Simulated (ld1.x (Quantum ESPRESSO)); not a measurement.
**N: generating and testing a TM potential**

Task: generate the file, and judge it by its errors in other configurations, its logarithmic derivatives, its ghosts and its cutoff.

The numbers are computed with ld1.x (Quantum ESPRESSO) 7.5 (PBE, scalar-relativistic, spin-unpolarised reference atom).

## Step 1: Settings

Typed settings, in words:

```
element                 : nitrogen (N, Z = 7)
type                    : norm-conserving Troullier–Martins (Kleinman–Bylander form)
frozen core             : [He]
valence charge          : 5
reference configuration : 2s2 2p3
partial waves           : 2s (bound): rc 0.65 bohr; 2p (bound): rc 1.45 bohr; 3d channel at 0.4 Ry: rc 1.40 bohr
local potential         : all-electron potential smoothed inside 0.50 bohr (lloc = -1)
core correction         : a·sin(br)/r model core inside 0.55 bohr
```

## Step 2: Generating the potential

File N.in:

```
 &input
   title='N', zed=7., rel=1, dft='PBE', iswitch=3,
   config='[He] 2s2 2p3 3d-2',
   nld=3, rlderiv=1.60, eminld=-3.0, emaxld=5.0, deld=0.02
 /
 &inputp
   pseudotype=2, tm=.true., lloc=-1, rcloc=0.50,
   nlcc=.true., rcore=0.55,
   file_pseudopw='N.UPF', file_wfcaegen='ae.wfc', file_wfcncgen='nc.wfc', file_beta='beta', file_chi='chi'
 /
3
2S  1  0   2.00   0.00  0.65  0.65  0.0
2P  2  1   3.00   0.00  1.45  1.45  0.0
3D  3  2  -2.00   0.40  1.40  1.40  0.0
 &test
   configts(1)='2s2 2p3'
 /
```

Launch:

```
$ ld1.x < N.in > N.out
```

What the program wrote to N.out (without the banner and most projector matrices):

```text
     Program LD1 v.7.5
     --------------------------- All-electron run ----------------------------

     N
     scalar relativistic calculation

     atomic number is  7.00
     dft =PBE   lsd =0 sic =0 latt =0  beta=0.20 tr2=1.0E-14
     Exchange-correlation= PBE
                           (   1   4   3   4   0   0   0)
     mesh =1085 r(mesh) =  99.89202 a.u. xmin = -7.00 dx = 0.01250
     1 Ry =  13.60569312 eV, c = 137.03599908

     n l     nl                  e(Ry)          e(Ha)          e(eV)
     1 0     1S 1( 2.00)       -28.2764       -14.1382      -384.7204
     2 0     2S 1( 2.00)        -1.3658        -0.6829       -18.5828
     2 1     2P 1( 3.00)        -0.5211        -0.2606        -7.0900

     final scf error:  5.8E-15 reached in  23 iterations

     Etot =    -108.906480 Ry,     -54.453240 Ha,   -1481.748142 eV

     Ekin =     108.686336 Ry,      54.343168 Ha,    1478.752934 eV
     Encl =    -256.222520 Ry,    -128.111260 Ha,   -3486.084983 eV
     Eh   =      51.762930 Ry,      25.881465 Ha,     704.270546 eV
     Exc  =     -13.133226 Ry,      -6.566613 Ha,    -178.686639 eV

     normalization and overlap integrals

     s(1S/1S) =  1.000000  <r> =   0.2297  <r2> =    0.0714  r(max) =   0.1483
     s(2S/2S) =  1.000000  <r> =   1.3197  <r2> =    2.1153  r(max) =   1.0167
     s(2P/2P) =  1.000000  <r> =   1.4841  <r2> =    2.9193  r(max) =   0.9793

     ------------------------ End of All-electron run ------------------------

     --------------------- Generating NC pseudopotential ---------------------

      Generating local potential from pseudized AE potential:
      Matching radius rcloc =   0.5000

      Local pseudo, rcloc= 0.499 Estimated cut-off energy=    94.70 Ry

      Computing core charge for nlcc:

       r > 0.55 : true rho core
       r < 0.55 : rho core = a sin(br)/r    a=   2.23  b=   4.89

      Integrated core pseudo-charge :   0.32

      Wfc   2S  rcut= 0.656  Using Troullier-Martins method

      Wfc   2P  rcut= 1.461  Using Troullier-Martins method

      Wfc   3D  rcut= 1.390  Using Troullier-Martins method

     ------------------- End of pseudopotential generation -------------------

     [... the all-electron block is printed once more ...]


     Computing logarithmic derivative in   1.60458
     Computing logarithmic derivative in   1.60458
     Computing the partial wave expansion
     R is outside the sphere for l=    0 j= 0.00
     R is outside the sphere for l=    1 j= 0.00
     R is outside the sphere for l=    2 j= 0.00

     ---------------------- Testing the pseudopotential ----------------------

     N
     scalar relativistic calculation

     atomic number is  7.00   valence charge is  5.00
     dft =PBE   lsd =0 sic =0 latt =0  beta=0.20 tr2=1.0E-14
     mesh =1085 r(mesh) =  99.89202 xmin = -7.00 dx = 0.01250

     n l     nl             e AE (Ry)        e PS (Ry)    De AE-PS (Ry)
     1 0     2S   1( 2.00)       -1.36581       -1.36579       -0.00002
     2 1     2P   1( 3.00)       -0.52111       -0.52111        0.00000

     eps = 6.8E-15  iter =  5

     Etot =    -108.906480 Ry,     -54.453240 Ha,   -1481.748142 eV
     Etotps =   -19.721538 Ry,      -9.860769 Ha,    -268.325196 eV

     Ekin =      12.508345 Ry,       6.254172 Ha,     170.184699 eV
     Encl =     -45.780896 Ry,     -22.890448 Ha,    -622.880817 eV
     Ehrt =      16.260585 Ry,       8.130293 Ha,     221.236534 eV
     Ecxc =      -5.022503 Ry,      -2.511251 Ha,     -68.334630 eV
     (Ecc =      -0.416449 Ry,      -0.208224 Ha,      -5.666076 eV)
     Epseu=       2.312930 Ry,       1.156465 Ha,      31.469017 eV

     ---------------------- End of pseudopotential test ----------------------
```

It took 0.62 s on 1 thread of Neoverse-V2, shared host. This counts the later configuration tests of the new file too.

Partial waves on a coarse radial grid (AE all-electron, PS pseudo):

```tsv
r (bohr)	2p AE	2p PS	2s AE	2s PS
0.072	0.0414	0.0173	-0.3443	0.0850
0.145	0.1326	0.0686	-0.3749	0.1625
0.217	0.2390	0.1473	-0.2567	0.2246
0.290	0.3463	0.2478	-0.0760	0.2747
0.362	0.4432	0.3577	0.1153	0.3228
0.435	0.5285	0.4697	0.2980	0.3871
0.507	0.5990	0.5713	0.4559	0.4780
0.580	0.6574	0.6582	0.5895	0.5909
0.652	0.7027	0.7239	0.6947	0.6947
0.725	0.7368	0.7693	0.7755	0.7755
0.798	0.7601	0.7951	0.8329	0.8329
0.870	0.7741	0.8052	0.8695	0.8695
0.942	0.7803	0.8041	0.8894	0.8894
1.015	0.7800	0.7956	0.8953	0.8953
1.088	0.7741	0.7827	0.8896	0.8896
1.160	0.7640	0.7679	0.8750	0.8750
1.232	0.7504	0.7517	0.8536	0.8536
1.305	0.7338	0.7341	0.8266	0.8266
1.378	0.7151	0.7151	0.7956	0.7956
1.450	0.6951	0.6951	0.7625	0.7625
1.522	0.6739	0.6739	0.7277	0.7277
1.595	0.6517	0.6517	0.6915	0.6915
1.668	0.6290	0.6290	0.6550	0.6550
1.740	0.6064	0.6064	0.6192	0.6192
1.812	0.5838	0.5838	0.5840	0.5840
1.885	0.5610	0.5610	0.5491	0.5491
```

## Step 3: Configuration tests

File N.test.in:

```
 &input
   title='N', zed=7., rel=1, dft='PBE', iswitch=2,
   config='[He] 2s2 2p3 3d-2'
 /
 &test
   file_pseudo='N.UPF', nconf=8,
   configts(1)='2s2 2p3',
   configts(2)='2s2 2p2',
   configts(3)='2s2 2p1',
   configts(4)='2s2 2p0',
   configts(5)='2s2 2p3.3',
   configts(6)='2s1 2p4',
   configts(7)='2s2 2p2.5',
   configts(8)='2s1 2p0'
 /
```

Launch:

```
$ ld1.x < N.test.in > N.test.out
```

N.test.out, the pseudopotential blocks:

```text
     ---------------------- Testing the pseudopotential ----------------------

     N
     scalar relativistic calculation

     atomic number is  7.00   valence charge is  5.00
     dft =PBE   lsd =0 sic =0 latt =0  beta=0.20 tr2=1.0E-14
     mesh =1085 r(mesh) =  99.89202 xmin = -7.00 dx = 0.01250

     n l     nl             e AE (Ry)        e PS (Ry)    De AE-PS (Ry)
     1 0     2S   1( 2.00)       -1.36581       -1.36579       -0.00002
     2 1     2P   1( 3.00)       -0.52111       -0.52111        0.00000

     eps = 2.2E-15  iter =  4

     Etot =    -108.906480 Ry,     -54.453240 Ha,   -1481.748142 eV
     Etotps =   -19.721539 Ry,      -9.860769 Ha,    -268.325203 eV

     Ekin =      12.508345 Ry,       6.254172 Ha,     170.184697 eV
     Encl =     -45.780896 Ry,     -22.890448 Ha,    -622.880825 eV
     Ehrt =      16.260586 Ry,       8.130293 Ha,     221.236538 eV
     Ecxc =      -5.022503 Ry,      -2.511251 Ha,     -68.334631 eV
     (Ecc =      -0.416449 Ry,      -0.208224 Ha,      -5.666076 eV)
     Epseu=       2.312930 Ry,       1.156465 Ha,      31.469016 eV

     ---------------------- End of pseudopotential test ----------------------

     ---------------------- Testing the pseudopotential ----------------------

     N
     scalar relativistic calculation

     atomic number is  7.00   valence charge is  5.00
     dft =PBE   lsd =0 sic =0 latt =0  beta=0.20 tr2=1.0E-14
     mesh =1085 r(mesh) =  99.89202 xmin = -7.00 dx = 0.01250

     n l     nl             e AE (Ry)        e PS (Ry)    De AE-PS (Ry)
     1 0     2S   1( 2.00)       -2.38592       -2.38597        0.00004
     2 1     2P   1( 2.00)       -1.52057       -1.51759       -0.00299

     eps = 2.6E-15  iter =  9

     Etot =    -107.907526 Ry,     -53.953763 Ha,   -1468.156687 eV
     Etotps =   -18.723496 Ry,      -9.361748 Ha,    -254.746147 eV
     dEtot_ae =       0.998954 Ry
     dEtot_ps =       0.998042 Ry,   Delta E=       0.000911 Ry

     Ekin =      10.837552 Ry,       5.418776 Ha,     147.452407 eV
     Encl =     -39.573257 Ry,     -19.786629 Ha,    -538.421597 eV
     Ehrt =      11.518271 Ry,       5.759135 Ha,     156.714054 eV
     Ecxc =      -4.243685 Ry,      -2.121842 Ha,     -57.738275 eV
     (Ecc =      -0.416449 Ry,      -0.208224 Ha,      -5.666076 eV)
     Epseu=       2.737623 Ry,       1.368812 Ha,      37.247264 eV

     ---------------------- End of pseudopotential test ----------------------

     ---------------------- Testing the pseudopotential ----------------------

     N
     scalar relativistic calculation

     atomic number is  7.00   valence charge is  5.00
     dft =PBE   lsd =0 sic =0 latt =0  beta=0.20 tr2=1.0E-14
     mesh =1085 r(mesh) =  99.89202 xmin = -7.00 dx = 0.01250

     n l     nl             e AE (Ry)        e PS (Ry)    De AE-PS (Ry)
     1 0     2S   1( 2.00)       -3.61318       -3.60778       -0.00539  !
     2 1     2P   1( 1.00)       -2.75706       -2.73855       -0.01851  !

     eps = 4.1E-15  iter =  9

     Etot =    -105.786813 Ry,     -52.893407 Ha,   -1439.302915 eV
     Etotps =   -16.611820 Ry,      -8.305910 Ha,    -226.015321 eV
     dEtot_ae =       3.119667 Ry
     dEtot_ps =       3.109719 Ry,   Delta E=       0.009948 Ry

     Ekin =       7.874551 Ry,       3.937275 Ha,     107.138719 eV
     Encl =     -31.558578 Ry,     -15.779289 Ha,    -429.376325 eV
     Ehrt =       6.979405 Ry,       3.489702 Ha,      94.959638 eV
     Ecxc =      -3.284422 Ry,      -1.642211 Ha,     -44.686840 eV
     (Ecc =      -0.416449 Ry,      -0.208224 Ha,      -5.666076 eV)
     Epseu=       3.377225 Ry,       1.688612 Ha,      45.949487 eV

     ---------------------- End of pseudopotential test ----------------------

     ---------------------- Testing the pseudopotential ----------------------

     N
     scalar relativistic calculation

     atomic number is  7.00   valence charge is  5.00
     dft =PBE   lsd =0 sic =0 latt =0  beta=0.20 tr2=1.0E-14
     mesh =1085 r(mesh) =  99.89202 xmin = -7.00 dx = 0.01250

     n l     nl             e AE (Ry)        e PS (Ry)    De AE-PS (Ry)
     1 0     2S   1( 2.00)       -5.00709       -4.97983       -0.02726  !
     2 1     2P   1( 0.00)       -4.19522       -4.12925       -0.06597  !

     eps = 3.6E-15  iter = 13

     Etot =    -102.326325 Ry,     -51.163163 Ha,   -1392.220578 eV
     Etotps =   -13.189594 Ry,      -6.594797 Ha,    -179.453572 eV
     dEtot_ae =       6.580155 Ry
     dEtot_ps =       6.531944 Ry,   Delta E=       0.048210 Ry

     Ekin =       3.579805 Ry,       1.789902 Ha,      48.705725 eV
     Encl =     -21.996154 Ry,     -10.998077 Ha,    -299.272922 eV
     Ehrt =       3.253700 Ry,       1.626850 Ha,      44.268844 eV
     Ecxc =      -2.234943 Ry,      -1.117472 Ha,     -30.407955 eV
     (Ecc =      -0.416449 Ry,      -0.208224 Ha,      -5.666076 eV)
     Epseu=       4.207999 Ry,       2.103999 Ha,      57.252736 eV

     ---------------------- End of pseudopotential test ----------------------

     ---------------------- Testing the pseudopotential ----------------------

     N
     scalar relativistic calculation

     atomic number is  7.00   valence charge is  5.00
     dft =PBE   lsd =0 sic =0 latt =0  beta=0.20 tr2=1.0E-14
     mesh =1085 r(mesh) =  99.89202 xmin = -7.00 dx = 0.01250

     n l     nl             e AE (Ry)        e PS (Ry)    De AE-PS (Ry)
     1 0     2S   1( 2.00)       -1.11160       -1.11134       -0.00026
     2 1     2P   1( 3.30)       -0.27726       -0.27731        0.00005

     eps = 9.1E-15  iter = 15

     Etot =    -109.025475 Ry,     -54.512738 Ha,   -1483.367158 eV
     Etotps =   -19.840554 Ry,      -9.920277 Ha,    -269.944488 eV
     dEtot_ae =      -0.118996 Ry
     dEtot_ps =      -0.119015 Ry,   Delta E=       0.000020 Ry

     Ekin =      12.769215 Ry,       6.384607 Ha,     173.734021 eV
     Encl =     -47.228403 Ry,     -23.614202 Ha,    -642.575159 eV
     Ehrt =      17.591599 Ry,       8.795799 Ha,     239.345896 eV
     Ecxc =      -5.204783 Ry,      -2.602391 Ha,     -70.814677 eV
     (Ecc =      -0.416449 Ry,      -0.208224 Ha,      -5.666076 eV)
     Epseu=       2.231818 Ry,       1.115909 Ha,      30.365431 eV

     ---------------------- End of pseudopotential test ----------------------

     ---------------------- Testing the pseudopotential ----------------------

     N
     scalar relativistic calculation

     atomic number is  7.00   valence charge is  5.00
     dft =PBE   lsd =0 sic =0 latt =0  beta=0.20 tr2=1.0E-14
     mesh =1085 r(mesh) =  99.89202 xmin = -7.00 dx = 0.01250

     n l     nl             e AE (Ry)        e PS (Ry)    De AE-PS (Ry)
     1 0     2S   1( 1.00)       -1.39869       -1.39783       -0.00085
     2 1     2P   1( 4.00)       -0.55190       -0.55281        0.00091

     eps = 4.5E-15  iter =  9

     Etot =    -108.060693 Ry,     -54.030347 Ha,   -1470.240630 eV
     Etotps =   -18.876659 Ry,      -9.438329 Ha,    -256.830023 eV
     dEtot_ae =       0.845786 Ry
     dEtot_ps =       0.844880 Ry,   Delta E=       0.000906 Ry

     Ekin =      14.758362 Ry,       7.379181 Ha,     200.797748 eV
     Encl =     -45.609522 Ry,     -22.804761 Ha,    -620.549162 eV
     Ehrt =      16.085098 Ry,       8.042549 Ha,     218.848913 eV
     Ecxc =      -4.979990 Ry,      -2.489995 Ha,     -67.756222 eV
     (Ecc =      -0.416449 Ry,      -0.208224 Ha,      -5.666076 eV)
     Epseu=       0.869393 Ry,       0.434697 Ha,      11.828700 eV

     ---------------------- End of pseudopotential test ----------------------

     ---------------------- Testing the pseudopotential ----------------------

     N
     scalar relativistic calculation

     atomic number is  7.00   valence charge is  5.00
     dft =PBE   lsd =0 sic =0 latt =0  beta=0.20 tr2=1.0E-14
     mesh =1085 r(mesh) =  99.89202 xmin = -7.00 dx = 0.01250

     n l     nl             e AE (Ry)        e PS (Ry)    De AE-PS (Ry)
     1 0     2S   1( 2.00)       -1.84634       -1.84663        0.00029
     2 1     2P   1( 2.50)       -0.98810       -0.98742       -0.00068

     eps = 4.5E-15  iter =  9

     Etot =    -108.532115 Ry,     -54.266058 Ha,   -1476.654655 eV
     Etotps =   -19.347283 Ry,      -9.673641 Ha,    -263.233194 eV
     dEtot_ae =       0.374364 Ry
     dEtot_ps =       0.374256 Ry,   Delta E=       0.000109 Ry

     Ekin =      11.829773 Ry,       5.914886 Ha,     160.952260 eV
     Encl =     -42.923880 Ry,     -21.461940 Ha,    -584.009137 eV
     Ehrt =      13.911372 Ry,       6.955686 Ha,     189.273862 eV
     Ecxc =      -4.661594 Ry,      -2.330797 Ha,     -63.424215 eV
     (Ecc =      -0.416449 Ry,      -0.208224 Ha,      -5.666076 eV)
     Epseu=       2.497046 Ry,       1.248523 Ha,      33.974037 eV

     ---------------------- End of pseudopotential test ----------------------

     ---------------------- Testing the pseudopotential ----------------------

     N
     scalar relativistic calculation

     atomic number is  7.00   valence charge is  5.00
     dft =PBE   lsd =0 sic =0 latt =0  beta=0.20 tr2=1.0E-14
     mesh =1085 r(mesh) =  99.89202 xmin = -7.00 dx = 0.01250

     n l     nl             e AE (Ry)        e PS (Ry)    De AE-PS (Ry)
     1 0     2S   1( 1.00)       -6.43650       -6.39483       -0.04166  !
     2 1     2P   1( 0.00)       -5.70130       -5.58700       -0.11429  !

     eps = 5.8E-16  iter =  8

     Etot =     -96.606746 Ry,     -48.303373 Ha,   -1314.401743 eV
     Etotps =    -7.503965 Ry,      -3.751982 Ha,    -102.096644 eV
     dEtot_ae =      12.299733 Ry
     dEtot_ps =      12.217574 Ry,   Delta E=       0.082160 Ry

     Ekin =       1.972329 Ry,       0.986165 Ha,      26.834907 eV
     Encl =     -11.586923 Ry,      -5.793462 Ha,    -157.648121 eV
     Ehrt =       0.853401 Ry,       0.426701 Ha,      11.611116 eV
     Ecxc =      -1.238628 Ry,      -0.619314 Ha,     -16.852388 eV
     (Ecc =      -0.416449 Ry,      -0.208224 Ha,      -5.666076 eV)
     Epseu=       2.495855 Ry,       1.247928 Ha,      33.957841 eV

     ---------------------- End of pseudopotential test ----------------------
```

Energies count from the reference configuration 2s2 2p3; the error is all-electron less pseudo.

```tsv
valence configuration	charge	ΔE all-electron (eV)	error AE − PS (meV)
2s2 2p2	+1	13.591	+12
2s2 2p1	+2	42.445	+135
2s2 2p0	+3	89.528	+656
2s2 2p3.3	-0.3	-1.619	+0.3
2s1 2p4	0	11.508	+12
2s2 2p2.5	+0.5	5.093	+1.5
2s1 2p0	+4	167.346	+1118
```

## Step 4: Logarithmic derivatives

Taken from the files of the generation run. The phase is arctan(r·u′/u) with u = r·R, unwrapped, with energies in Ry. A pole is an energy at which the radial function vanishes at the test radius. The pseudo phase is shifted by a multiple of π to meet the all-electron one at the reference energy. Levels narrower than the energy grid can be missing from the poles. The last column is the largest difference on the grid between −1 and +1 Ry.

```tsv
channel	radius (bohr)	reference (Ry)	poles AE	poles PS	window around the reference with phases within 0.05 rad (Ry)	largest difference near zero (rad)
s	1.60	-1.37	0.60	0.58	below 4.5	0.003
p	1.60	-0.52	1.16	1.17	below 4.7	0.002
d	1.60	0.40	none	2.83	below 2.8	0.000
```

Phases (rad) along the scan:

```tsv
E (Ry)	s AE	s PS	d AE	d PS
-3.00	0.895	0.894	1.280	1.280
-2.52	0.644	0.643	1.265	1.265
-2.04	0.123	0.122	1.248	1.248
-1.56	-0.624	-0.624	1.227	1.227
-1.08	-1.099	-1.099	1.202	1.202
-0.60	-1.330	-1.331	1.172	1.172
-0.12	-1.457	-1.459	1.135	1.135
0.36	-1.539	-1.541	1.088	1.088
0.84	-1.598	-1.601	1.025	1.025
1.32	-1.644	-1.649	0.940	0.940
1.80	-1.685	-1.690	0.816	0.816
2.28	-1.722	-1.730	0.630	0.630
2.76	-1.758	-1.769	0.343	0.335
3.24	-1.796	-1.812	-0.061	-3.197
3.72	-1.838	-1.862	-0.494	-3.630
4.20	-1.886	-1.924	-0.831	-3.967
4.68	-1.946	-2.006	-1.054	-4.190
```

## Step 5: Plane-wave convergence, by spherical Bessel functions

A separate test, outside the generator: the pseudo-atom's Hamiltonian at the reference potential is diagonalised in spherical Bessel functions j_l(qr) that vanish at 20 bohr, with q² up to the cutoff.

All-electron valence levels (Ry): 2s -1.3658, 2p -0.5211. The lowest levels of each channel (Ry) by cutoff; the last column sums, over occupied levels, occupation times the distance from the level at 400 Ry. A positive value at high cutoff is not a bound level.

```tsv
cutoff (Ry)	s #1	p #1	d #1	f #1	Σ f·Δε (mRy)
8	-1.2022	-0.1217	0.0769	0.1195	1524.7
15	-1.2165	-0.2764	0.0768	0.1195	1032.0
25	-1.2708	-0.4231	0.0768	0.1195	483.5
40	-1.3172	-0.5051	0.0768	0.1195	144.6
55	-1.3241	-0.5198	0.0768	0.1195	86.7
90	-1.3306	-0.5210	0.0768	0.1195	70.0
120	-1.3467	-0.5211	0.0768	0.1195	37.5
160	-1.3605	-0.5211	0.0768	0.1195	9.8
180	-1.3624	-0.5211	0.0768	0.1195	6.2
260	-1.3633	-0.5211	0.0768	0.1195	4.3
400	-1.3655	-0.5211	0.0768	0.1195	0.0
```

The sum stays within 10 mRy from 160 Ry and within 1 mRy only somewhere over 300 Ry. The sum leaves out empty levels, which can need more. Ghost test: no level below the all-electron spectrum of its channel (s, p, d, f tested).

## Step 6: Summary of results

```
                                                quantity                   value
               cutoffs for 10 and 1 mRy, occupied levels  160 Ry and over 300 Ry
                                            bound ghosts              none found
                            largest test error (AE − PS)  +1118 meV, for 2s1 2p0
largest phase difference near zero energy, channels read               0.003 rad
```

In words: By total energies transferability is poor: the largest error is 1118 meV on 167.3 eV, for 2s1 2p0. That test lies far up in energy; among those under 40 eV, nearer to bonding, the largest error is 12 meV. By its cutoff, 160 Ry for the looser tolerance, it is very hard. The tighter tolerance needs over 300 Ry, and converged work needs a cutoff nearer that. The slowest occupied level is 2s: taken alone it needs over 300 Ry to come within 1 mRy, against 60 Ry for 2p. The Bessel-basis test finds no level below the valence levels. Near zero energy the phases of the channels with partial waves agree within 0.003 rad.
